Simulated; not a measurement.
# CH6AlClSi: the cost of one run

Method: the settings change from run to run; program: unnamed code, Gaussian basis.

## Step 1: The molecule

The geometry comes from an earlier relaxation with PBE0-D4 in a triple-zeta def2 set; it is a stationary point, not always the lowest conformer.

SMILES `[SiH3][CH2][AlH][Cl]`, 10 atoms, charge 0, spin multiplicity 1.

Atoms are counted from 1 here; the program's logs count them from 0.

Bond lengths: Si1–C2 1.869 Å, Si1–H5 1.488 Å, Si1–H6 1.488 Å, Si1–H7 1.491 Å, C2–Al3 1.935 Å, C2–H8 1.096 Å, C2–H9 1.096 Å, Al3–Cl4 2.101 Å, Al3–H10 1.577 Å. Angles: C2–Si1–H5 110.2°, C2–Si1–H6 112.2°, C2–Si1–H7 110.0°, H5–Si1–H6 108.5°, H5–Si1–H7 107.8°, H6–Si1–H7 108.0°, Si1–C2–Al3 114.0°, Si1–C2–H8 108.3°, Si1–C2–H9 107.9°, Al3–C2–H8 109.0°, Al3–C2–H9 109.2°, H8–C2–H9 108.2°, C2–Al3–Cl4 118.0°, C2–Al3–H10 124.7°, Cl4–Al3–H10 117.3°.

Coordinates:

```
Si   -0.8508    1.1722    0.1632
C    -0.0521   -0.4381    0.6768
Al    1.2462   -1.1123   -0.5891
Cl    0.5404   -2.2120   -2.2347
H    -1.6195    0.9850   -1.0965
H    -1.7720    1.7004    1.2057
H     0.1957    2.2029   -0.0902
H     0.4393   -0.2856    1.6445
H    -0.8467   -1.1809    0.8094
H     2.8026   -0.8827   -0.4863
```

## Step 2: B97M-V/pcseg-2

Options: finite nuclei.

in.yaml reads:

```yaml
crystal:
  periodic: [false, false, false]
  atoms:
    - {symbol: Si, position_ang: [-0.850819, 1.172208, 0.163221]}
    - {symbol: C, position_ang: [-0.052129, -0.438134, 0.676844]}
    - {symbol: Al, position_ang: [1.246232, -1.112348, -0.589131]}
    - {symbol: Cl, position_ang: [0.540439, -2.212019, -2.234703]}
    - {symbol: H, position_ang: [-1.619534, 0.984985, -1.096479]}
    - {symbol: H, position_ang: [-1.772001, 1.700357, 1.205662]}
    - {symbol: H, position_ang: [0.195663, 2.202926, -0.090157]}
    - {symbol: H, position_ang: [0.439284, -0.285583, 1.644543]}
    - {symbol: H, position_ang: [-0.846666, -1.180900, 0.809387]}
    - {symbol: H, position_ang: [2.802629, -0.882692, -0.486284]}
basis:
  gaussian: {orbitals: pcseg-2, nuclear_model: gaussian}
hamiltonian: {xc: {name: B97M-V}}
output: {forces: true}
```

Started as:

```
> dft run in.yaml --threads 2 --pin off --events-out ev --progress --plain --max-ram 4352MiB
```

Q: Estimate wall time and peak memory on 2 threads of Intel Xeon Platinum 8259CL at 2.50GHz, shared host.

About 18 s, with a peak of 0.36 GiB.
